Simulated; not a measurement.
**Ga5N: from a guess to a relaxed structure**

Where does this trial cell of Ga5N go when cell and atoms are let free?

Program: an electronic-structure code. Level of theory: DFT PBE, scalar-relativistic, plane waves, PAW. These are calculated values, not measurements.

**1. The structure to begin with**

The structure is cubic, space group F-43m (No. 216). Conventional cell: a = 7.378 Å, b = 7.378 Å, c = 7.378 Å, α = 90.00°, β = 90.00°, γ = 90.00°. Around Ga (site symmetry -43m) lie 12 Ga at 3.06 Å and 4 N at 3.19 Å. Ga (site symmetry 3m) is surrounded by 9 Ga at 2.61 to 3.06 Å and 3 N at 3.06 Å. Around N (site symmetry -43m) lie 16 Ga at 3.06 to 3.19 Å.

As a file:

```
Ga N
1.0
     0.00000    3.68906    3.68906
     3.68906    0.00000    3.68906
     3.68906    3.68906    0.00000
Ga N
5 1
Cartesian
  1.8445 1.8445 1.8445
  4.6113 2.7668 2.7668
  4.6113 4.6113 4.6113
  2.7668 4.6113 2.7668
  2.7668 2.7668 4.6113
  0.0000 0.0000 0.0000
```

A structure generator made this guess: species swapped into a database cell of HoCu5 (F-43m, No. 216), with N on the Ho sites and Ga on the Cu sites. The dimensions are guesses.

**2. A first look at the guess**

input.yaml reads:

```yaml
crystal:
  lattice:
    - [0.0, 3.68905731, 3.68905731]
    - [3.68905731, 0.0, 3.68905731]
    - [3.68905731, 3.68905731, 0.0]
  atoms:
    - { symbol: Ga, position: [0.25, 0.25, 0.25] }
    - { symbol: Ga, position: [0.125, 0.625, 0.625] }
    - { symbol: Ga, position: [0.625, 0.625, 0.625] }
    - { symbol: Ga, position: [0.625, 0.125, 0.625] }
    - { symbol: Ga, position: [0.625, 0.625, 0.125] }
    - { symbol: "N", position: [0.0, 0.0, 0.0] }
basis:
  ecutwfc: 420
kpoints:
  mp_grid: { grid: [4, 4, 4] }
hamiltonian:
  xc: pbe
scf:
  occupations: { method: gaussian, width: 0.1 }
  lower_state_search: "off"
output:
  forces: true
  stress: true
  eigenvalues: true
```

Command:

```sh
dft run input.yaml --threads 1 --pin off --max-ram 2560MiB --backend cpu --events-out ev --progress --plain --runs-dir out
```

Standard output, shortened:

```text
[...]
SCF converged after 8 iterations
Free energy (F): -19293.805821 eV
[...]
E sigma→0 (E₀):  -19293.797068 eV
Entropy (-TS):   -0.017507 eV (-2.918 meV/atom)
Fermi energy:    9.328815 eV
[...]
--- Forces (eV/Å), atoms counted from 1 ---
  atom   1  Ga     0.00000000     0.00000000     0.00000000
  atom   2  Ga     0.07999964    -0.07999964    -0.07999964
  atom   3  Ga     0.07999964     0.07999964     0.07999964
  atom   4  Ga    -0.07999964     0.07999964    -0.07999964
  atom   5  Ga    -0.07999964    -0.07999964     0.07999964
  atom   6  N     -0.00000000     0.00000000    -0.00000000
[...]
--- Stress (GPa, compression-positive) ---
        5.180192      -0.000000      -0.000000
        0.000000       5.180192       0.000000
       -0.000000       0.000000       5.180192
  P = ⅓ Tr σ = 5.1802 GPa (51.802 kbar)
--- Band table (eV; the first three rows and the last of 8) ---
[...]
```

Wall time 6 s (1 thread of Intel Xeon at 2.50GHz (Skylake/Cascade Lake), shared host); peak memory 0.34 GiB.

Read-out: pressure 5.2 GPa, largest force 0.14 eV/Å, gap on this mesh none (metal). A cheap, loose relaxation comes first.

**3. Spin check on a coarse mesh**

input.yaml, as its differences from that of step 2:

```diff
@@ -11,3 +11,3 @@
     - { symbol: Ga, position: [0.625, 0.625, 0.125] }
-    - { symbol: "N", position: [0.0, 0.0, 0.0] }
+    - { symbol: "N", position: [0.0, 0.0, 0.0], spin: 1.0 }
 basis:
@@ -25 +25,4 @@
   eigenvalues: true
+  populations: true
+magnetization:
+  spin_polarized: true
```

Command:

```sh
dft run input.yaml --threads 1 --pin off --max-ram 2560MiB --backend cpu --events-out ev --progress --plain --runs-dir out
```

Standard output, shortened:

```text
[...]
SCF converged after 15 iterations
Magnetization: 1.1914 μB (35.5957 up, 34.4043 down)
Absolute magnetization: 1.5699 μB (∫|ρ↑−ρ↓|, with the PAW one-centre terms)
Spin contamination: 0.1663 ħ² per cell (⟨S²⟩ above its minimum at these occupations)
[...]
       -0.000000       0.000000       6.306978
  P = ⅓ Tr σ = 6.3070 GPa (63.070 kbar)
--- Band table (eV; the first three rows and the last of 16) ---
[...]
--- Löwdin populations: 6 sites ---
  site symbol       q [e]    m [muB]
     0     Ga     12.8340    -0.0122
     1     Ga     12.8877    -0.0584
     2     Ga     12.8877    -0.0584
     3     Ga     12.8877    -0.0584
     4     Ga     12.8877    -0.0584
     5      N      5.4286     1.4347
  spilling = 0.002668 (of n_electrons = 70.000000)
```

It took 18 s on 1 thread of Intel Xeon at 2.50GHz (Skylake/Cascade Lake), shared host; peak memory 0.39 GiB.

Per atom:

```tsv
atom	moment in the atom's sphere (μB)	Löwdin electrons
Ga1	0.01	12.83
Ga2	-0.01	12.89
Ga3	-0.01	12.89
Ga4	-0.01	12.89
Ga5	-0.01	12.89
N6	1.32	5.43
```

The Löwdin counts miss 0.19 of the 70 electrons, which the atomic orbitals do not span, so they are no charges.

The same cell is solved with trial moments on N. The largest site moment that stays is 1.32 μB and the cell's total 1.19 μB. The workflow keeps spin only above 0.25 μB on a site, so spin is kept from here on.

**4. Rough relaxation on the coarse mesh**

input.yaml, as its differences from that of step 3:

```diff
@@ -28 +28,6 @@
   spin_polarized: true
+relax:
+  adjacent_minimum: "off"
+  f_tol: 0.04
+  max_steps: 70
+  cell: { stress_tol: 0.4 }
```

Command:

```sh
dft run input.yaml --threads 1 --pin off --max-ram 2560MiB --backend cpu --events-out ev --progress --plain --runs-dir out
```

Standard output:

```text
Warning: RAYON_NUM_THREADS=1 ignored (pool sized by the plan → 1); use --threads N
Engine: dft, x86_64-unknown-linux-gnu
Pseudopotentials: kind: paw
Pseudopotential: Ga, paw, valence charge 13, recommended cutoff 420 eV (normal), Ga.paw
Pseudopotential: N, paw, valence charge 5, recommended cutoff 420 eV (normal), N.paw
Functional definition: PBE
  parameter kappa = 0.804
  parameter beta = 0.06672455060314922
  exchange = pbe_x(kappa = kappa, mu = beta*pi^2/3)
  correlation = pbe_c(beta = beta)
Crystal: 6 atoms, lattice volume = 100.410 Å³
Basis set: ecut = 420 eV, 1989 PW (Γ), exchange–correlation on 72×72×72 points (8 copies of the dense FFT grid, shifted against one another)
Bands: 43, of which v1, the nominal top of the filled ones, is band 35 counted from 1 (34 counted from 0)
Symmetry: 24 space group operations
Space group: F-43m (ITA 216), of the structure as read, at distance tolerance 4.6e-5 Å
Magnetic group: BNS 216.74 (UNI 1576), of the structure as read, at distance tolerance 4.6e-5 Å
k-points: 8 of 64 (time reversal used)
Non-local potential: Ga, projectors of the file, l = 0: 2, l = 1: 2, l = 2: 3, l = 3: 1
Non-local potential: N, projectors of the file, l = 0: 2, l = 1: 2, l = 2: 1
PAW form: soft (Blöchl's): semilocal exchange-correlation on the pseudo side does not see the compensation charge
PAW one-centre angular grid: Ga, 590 points (default); XC on 64 Gauss nodes
PAW one-centre angular grid: N, 110 points (default); XC on 64 Gauss nodes
Starting moments: Σ|m| = 1 μB on 1 of 6 sites
Initial wavefunctions: pseudopotential atomic-orbital guess
Functional: x = pbe(κ = 0.804, μ = 0.2195149727645171), c = pbe(β = 0.06672455060314922)
SCF iter   1: F=—  HF=-19295.167547 eV  |F-HF|=—  |Δ(HF+E_count)|=         —  Δρ=4.13e-2 (↑3.98e-2 ↓4.13e-2)  dr2=1.19e1  dr2_m=3.21e-3  M=1.110 μB ∫|m|=1.221 μB  β_m=1.00  ethr=3.10e-3  ⟨swp⟩=5.6  Hψ=2322  notcnv=0
preconditioner: auto → Kerker (q_TF=auto, 2.569 Å⁻¹)  [metal: Δε(μ)=0.009 eV  Ē_g=15.525 eV  σ=0.100 eV  W_gap=0.05  n_scr=26 (ndim 8)  ℏωp=31.0 eV  f_vac=0.000  D(μ)=3.07/eV (n_scr^D=14)]
spin=Collinear: Kerker preconditioning applied to the charge; magnetization (m = ρ↑ − ρ↓) channel mixes plain (no charge-response kernel on spin).
SCF iter   2: F=—  HF=-19294.071588 eV  |F-HF|=—  |Δ(HF+E_count)|=    1.10e0  Δρ=1.34e-2 (↑1.34e-2 ↓1.07e-2)  dr2=4.52e-1  dr2_m=1.75e-2  M=0.974 μB ∫|m|=1.265 μB  β_m=1.00  ethr=3.10e-3  ⟨swp⟩=2.2  Hψ=1081  notcnv=0  defer=27
SCF iter   3: F=—  HF=-19294.024322 eV  |F-HF|=—  |Δ(HF+E_count)|=   4.73e-2  Δρ=9.14e-3 (↑9.14e-3 ↓8.37e-3)  dr2=2.98e-1  dr2_m=5.58e-3  M=0.992 μB ∫|m|=1.340 μB  β_m=1.00  ethr=6.46e-4  ⟨swp⟩=1.5  Hψ=803  notcnv=0  defer=31
SCF iter   4: F=—  HF=-19293.934730 eV  |F-HF|=—  |Δ(HF+E_count)|=   8.96e-2  Δρ=4.26e-3 (↑2.78e-3 ↓4.26e-3)  dr2=4.91e-2  dr2_m=1.43e-3  M=1.038 μB ∫|m|=1.393 μB  β_m=1.00  ethr=4.25e-4  ⟨swp⟩=2.0  Hψ=906  notcnv=0  defer=31
SCF iter   5: F=—  HF=-19293.934303 eV  |F-HF|=—  |Δ(HF+E_count)|=   4.28e-4  Δρ=2.14e-3 (↑2.06e-3 ↓2.14e-3)  dr2=9.64e-3  dr2_m=7.77e-4  M=1.061 μB ∫|m|=1.422 μB  β_m=1.00  ethr=7.01e-5  ⟨swp⟩=1.6  Hψ=795  notcnv=0  defer=26
SCF iter   6: F=—  HF=-19293.936344 eV  |F-HF|=—  |Δ(HF+E_count)|=   2.04e-3  Δρ=1.78e-3 (↑1.78e-3 ↓9.76e-4)  dr2=9.96e-3  dr2_m=1.64e-4  M=1.069 μB ∫|m|=1.430 μB  β_m=0.30  ethr=1.38e-5  ⟨swp⟩=2.1  Hψ=897  notcnv=0  defer=22
Mixer restart at iter 6: flushing history
spin-set hold released at iteration 6 (site moments contracting): the magnetisation degrees of freedom join the quasi-Newton model from the next iteration; the mixer history was flushed
SCF iter   7: F=—  HF=-19293.937402 eV  |F-HF|=—  |Δ(HF+E_count)|=   1.06e-3  Δρ=8.73e-4 (↑8.73e-4 ↓5.43e-4)  dr2=4.21e-4  dr2_m=3.84e-4  M=1.087 μB ∫|m|=1.448 μB  β_m=0.42  ethr=1.38e-5  ⟨swp⟩=1.9  Hψ=758  notcnv=0  defer=22
SCF iter   8: F=—  HF=-19293.939324 eV  |F-HF|=—  |Δ(HF+E_count)|=   1.92e-3  Δρ=8.15e-4 (↑8.15e-4 ↓7.45e-4)  dr2=3.10e-4  dr2_m=5.12e-4  M=1.104 μB ∫|m|=1.464 μB  β_m=0.38  ethr=6.01e-7  ⟨swp⟩=2.0  Hψ=831  notcnv=0  defer=22
SCF iter   9: F=—  HF=-19293.940554 eV  |F-HF|=—  |Δ(HF+E_count)|=   1.23e-3  Δρ=7.93e-4 (↑7.00e-4 ↓7.93e-4)  dr2=3.29e-4  dr2_m=4.85e-4  M=1.131 μB ∫|m|=1.493 μB  β_m=0.37  ethr=4.42e-7  ⟨swp⟩=2.0  Hψ=835  notcnv=0  defer=22
SCF iter  10: F=—  HF=-19293.941441 eV  |F-HF|=—  |Δ(HF+E_count)|=   8.86e-4  Δρ=4.93e-4 (↑4.93e-4 ↓4.26e-4)  dr2=1.01e-4  dr2_m=1.72e-4  M=1.167 μB ∫|m|=1.534 μB  β_m=0.57  ethr=4.42e-7  ⟨swp⟩=2.0  Hψ=1235  notcnv=0  defer=22
SCF iter  11: F=—  HF=-19293.941504 eV  |F-HF|=—  |Δ(HF+E_count)|=   6.32e-5  Δρ=4.53e-4 (↑3.69e-4 ↓4.53e-4)  dr2=3.39e-5  dr2_m=1.49e-4  M=1.204 μB ∫|m|=1.593 μB  β_m=0.75  ethr=1.44e-7  ⟨swp⟩=2.8  Hψ=1294  notcnv=0  defer=22
SCF iter  12: F=—  HF=-19293.941689 eV  |F-HF|=—  |Δ(HF+E_count)|=   1.85e-4  Δρ=6.88e-5 (↑6.88e-5 ↓6.15e-5)  dr2=6.07e-6  dr2_m=3.15e-6  M=1.194 μB ∫|m|=1.575 μB  β_m=0.88  ethr=4.84e-8  ⟨swp⟩=2.6  Hψ=1132  notcnv=0  defer=22
SCF iter  13: F=—  HF=-19293.941688 eV  |F-HF|=—  |Δ(HF+E_count)|=   4.64e-7  Δρ=5.39e-5 (↑5.39e-5 ↓4.96e-5)  dr2=6.32e-7  dr2_m=2.39e-6  M=1.194 μB ∫|m|=1.574 μB  β_m=0.92  ethr=8.67e-9  ⟨swp⟩=2.0  Hψ=762  notcnv=0  defer=22
SCF iter  14: F=—  HF=-19293.941692 eV  |F-HF|=—  |Δ(HF+E_count)|=   3.36e-6  Δρ=1.34e-5 (↑1.34e-5 ↓1.04e-5)  dr2=6.48e-8  dr2_m=1.25e-7  M=1.192 μB ∫|m|=1.571 μB  β_m=0.96  ethr=1.43e-10  ⟨swp⟩=6.9  Hψ=3133  notcnv=0
SCF iter  15: F=-19293.941692 eV  HF=-19293.941692 eV  |F-HF|=1.86e-8  |Δ(HF+E_count)|=   2.00e-7  Δρ=1.96e-6 (↑1.61e-6 ↓1.96e-6)  dr2=6.48e-9  dr2_m=3.85e-10  M=1.191 μB ∫|m|=1.570 μB  ethr=9.26e-11  ⟨swp⟩=4.5  Hψ=2419  notcnv=0
SCF 1 converged in 15 iterations: F = -19293.941692 eV  dr2 = 6.48e-9
relax step   1: F+E_penalty+E_count = -19293.94169186 eV  Δ(F+E_penalty+E_count) = +0.000e0 eV  max|allowed force component| = 3.478e-2 eV/Å  Δτ_max = 0.0000 Å  P = +6.307 GPa  Ω = 100.410 Å³  (15 SCF iters, dr2 threshold 1.00e-7 eV, accepted)
[... 18 lines left out ...]
relax step   2: F+E_penalty+E_count = -19294.12454494 eV  Δ(F+E_penalty+E_count) = -1.829e-1 eV  max|allowed force component| = 5.469e-3 eV/Å  Δτ_max = 0.0016 Å  P = +1.229 GPa  Ω = 108.888 Å³  energy of the carried Pulay correction = -7.160e-3 eV  (9 SCF iters, dr2 threshold 6.00e-7 eV, accepted)
[... 12 lines left out ...]
relax step   3: F+E_penalty+E_count = -19294.13276669 eV  Δ(F+E_penalty+E_count) = -8.222e-3 eV  max|allowed force component| = 3.223e-3 eV/Å  Δτ_max = 0.0003 Å  P = +0.207 GPa  Ω = 111.159 Å³  energy of the carried Pulay correction = -8.981e-3 eV  (7 SCF iters, dr2 threshold 6.00e-7 eV, accepted)
[... 13 lines left out ...]
relax step   4: F+E_penalty+E_count = -19294.14489628 eV  Δ(F+E_penalty+E_count) = -1.213e-2 eV  max|allowed force component| = 2.985e-3 eV/Å  Δτ_max = 0.0000 Å  P = +0.320 GPa  Ω = 111.159 Å³  stress off target by 3.20e-1 GPa  SCF on the basis re-selected at this cell (its energy is not comparable with the rows above)  (7 SCF iters)
basis re-selected at this cell: Δ(F+E_penalty+E_count) = -1.213e-2 eV, ΔP = +0.113 GPa vs the last step (what re-selecting the basis moved, of the pressure what is left beyond the Pulay correction that the steps carried, after the strain that the cell walked since its last selection, with what the two solves' SCF thresholds leave and, on support functions, any second-order correction that the steps lacked; it is no measure of the basis error at this ecutwfc). The dense FFT grid was sized anew with the basis: this SCF ran on 40×40×40 points, the steps before it on 36×36×36, so part of this shift can come from that change (see relax.cell in the input reference). This SCF's stress stands 3.20e-1 GPa from its target on what of the cell is left free (relax.cell.stress_tol is 4.00e-1 GPa) and its largest allowed force component is 2.98e-3 eV/Å (relax.f_tol is 4.00e-2 eV/Å): within both
SCF converged after 7 iterations
Magnetization: 1.2468 μB (35.6234 up, 34.3766 down)
Absolute magnetization: 1.8443 μB (∫|ρ↑−ρ↓|, with the PAW one-centre terms)
Spin contamination: 0.2661 ħ² per cell (⟨S²⟩ above its minimum at these occupations)
Per-site moments (μB) at R_I (Å): [(-0.011916767462433916, 1.3054011646691894), (-0.025689603827383473, 1.1118473421967294), (-0.025689603827383813, 1.1118473421967294), (-0.02568960382738369, 1.1118473421967294), (-0.02568960382738326, 1.1118473421967294), (1.507844209929889, 1.3051271046455735)]
Free energy (F): -19294.144896 eV
Harris-Foulkes:  -19294.144896 eV  (|F-HF|=2.55e-10)
Internal energy: -19294.130214 eV  (E = F + TS)
E sigma→0 (E₀):  -19294.137555 eV
Entropy (-TS):   -0.014682 eV (-2.447 meV/atom)
Fermi energy:    8.379968 eV
--- Per-component energies (eV) ---
  E_band       = -263.627626
  E_kinetic    = 691.912407
  E_local      = -9771.231715  (includes V_loc(G=0)·N_el)
  E_nonlocal   = 2156.810700
  E_hartree    = 4530.918421
  E_xc         = -404.004312
  E_vxc        = -362.607647  (∫ρ·V_xc dr)
  E_paw        = -10050.360936  (= ΣΔE_a)
  E_vpaw       = -2040.346749  (= ΣTr[D̂ρ^β])
  E_aug_tail   = -0.000343  (compensation charges beyond the density's cutoff)
  E_ewald      = -6448.174437
  E_smearing   = -0.014682  (= −TS)
  E_closure    = -0.000000  (closes the sum)
  Σ components = -19294.144896   (vs F -19294.144896, Δ=0.00e0)
--- Forces (eV/Å), atoms counted from 1 ---
  atom   1  Ga     0.00000000     0.00000000     0.00000000
  atom   2  Ga     0.00298476    -0.00298476    -0.00298476
  atom   3  Ga     0.00298476     0.00298476     0.00298476
  atom   4  Ga    -0.00298476     0.00298476    -0.00298476
  atom   5  Ga    -0.00298476    -0.00298476     0.00298476
  atom   6  N      0.00000000     0.00000000     0.00000000
  max |Σ_I F_I| component: 2.83e-16 eV/Å
--- Stress (GPa, compression-positive) ---
        0.320352      -0.000000      -0.000000
       -0.000000       0.320352       0.000000
       -0.000000       0.000000       0.320352
  P = ⅓ Tr σ = 0.3204 GPa (3.204 kbar)
--- Band table (eV; the first three rows and the last of 16) ---
  k-point 0 ↑: bands = ["-7.1612", "-6.9541", "-6.9541", "-6.9541", "-6.9139", "-6.9139", "-6.7442", "-6.7442", "-6.7442", "-6.5830", "-6.5830", "-6.5778", "-6.5778", "-6.5778", "-6.5417", "-6.5417", "-6.5417", "-6.4638", "-6.4638", "-6.4568", "-6.4568", "-6.4568", "-6.3830", "-6.3830", "-6.3830", "-5.3077", "-1.7318", "3.8079", "5.1600", "5.1600", "5.1600", "5.2084", "5.6239", "5.6239", "5.6239", "7.0482", "7.0482", "7.0482", "8.9291", "8.9291", "12.4153", "12.4153", "12.4153"]
[... 3 lines left out ...]
--- Relaxed structure (3 steps of the walk, 3 accepted, 1 SCFs on fresh bases) ---
  F+E_penalty+E_count = -19294.14489628 eV   max|allowed force component| = 2.985e-3 eV/Å   (the final SCF, on the basis selected at the relaxed cell)
  cell:  # Å, volume = 111.1589 Å³
    - [1.2228892878949419e-33, 3.8162606048009837, 3.8162606048009837]
    - [3.8162606048009837, 4.432973668619164e-33, 3.8162606048009837]
    - [3.8162606048009837, 3.8162606048009837, 4.636788549934988e-33]
  atoms:
    - { symbol: Ga, position: [0.25, 0.25, 0.25] }
    - { symbol: Ga, position: [0.12456694665619572, 0.6251443511146014, 0.6251443511146014] }
    - { symbol: Ga, position: [0.6251443511146014, 0.6251443511146014, 0.6251443511146014] }
    - { symbol: Ga, position: [0.6251443511146014, 0.12456694665619572, 0.6251443511146014] }
    - { symbol: Ga, position: [0.6251443511146014, 0.6251443511146014, 0.12456694665619572] }
    - { symbol: N, position: [-3.0614250961734005e-21, -7.959705250052108e-21, -6.122850192353463e-22] }
--- Löwdin populations: 6 sites ---
  site symbol       q [e]    m [muB]
     0     Ga     12.8440    -0.0392
     1     Ga     12.9000    -0.0853
     2     Ga     12.9000    -0.0853
     3     Ga     12.9000    -0.0853
     4     Ga     12.9000    -0.0853
     5      N      5.3892     1.6276
  spilling = 0.002380 (of n_electrons = 70.000000)
```

Run time: 53 s. Hardware: 1 thread of Intel Xeon at 2.50GHz (Skylake/Cascade Lake), shared host; peak memory 0.42 GiB.

The steps of the relaxation:

| step | E - E(step 1) (eV/cell) | largest force component (eV/Å) | pressure (GPa) | volume (Å³) |
| --- | --- | --- | --- | --- |
| 1 | 0.0000 | 0.0348 | 6.31 | 100.41 |
| 2 | -0.1829 | 0.0055 | 1.23 | 108.89 |
| 3 | -0.1911 | 0.0032 | 0.21 | 111.16 |
| 4 | -0.2032 | 0.0030 | 0.32 | 111.16 |

Step 1 is the start. Step 4 repeats the geometry before it on a plane-wave basis chosen anew for that cell, so its energy need not be comparable with the rows above.

Lengths and angles in the start's conventional setting:

|  | before | after | change |
| --- | --- | --- | --- |
| a (Å) | 7.378 | 7.633 | +3.4 % |
| b (Å) | 7.378 | 7.633 | +3.4 % |
| c (Å) | 7.378 | 7.633 | +3.4 % |
| volume (Å³/atom) | 16.73 | 18.53 | +10.7 % |
| shortest distance (Å) | 2.609 | 2.695 | +3.3 % |
| space group (0.01 Å) | F-43m | F-43m | same |

The run keeps the 24 symmetry operations of the start, so it could not have lowered the symmetry.

Site by site:

```tsv
atom	moment in the atom's sphere (μB)	Löwdin electrons
Ga1	-0.01	12.84
Ga2	-0.03	12.90
Ga3	-0.03	12.90
Ga4	-0.03	12.90
Ga5	-0.03	12.90
N6	1.51	5.39
```

The Löwdin counts miss 0.17 of the 70 electrons, which the atomic orbitals do not span, so they are no charges.

[end of part 1 of 3]
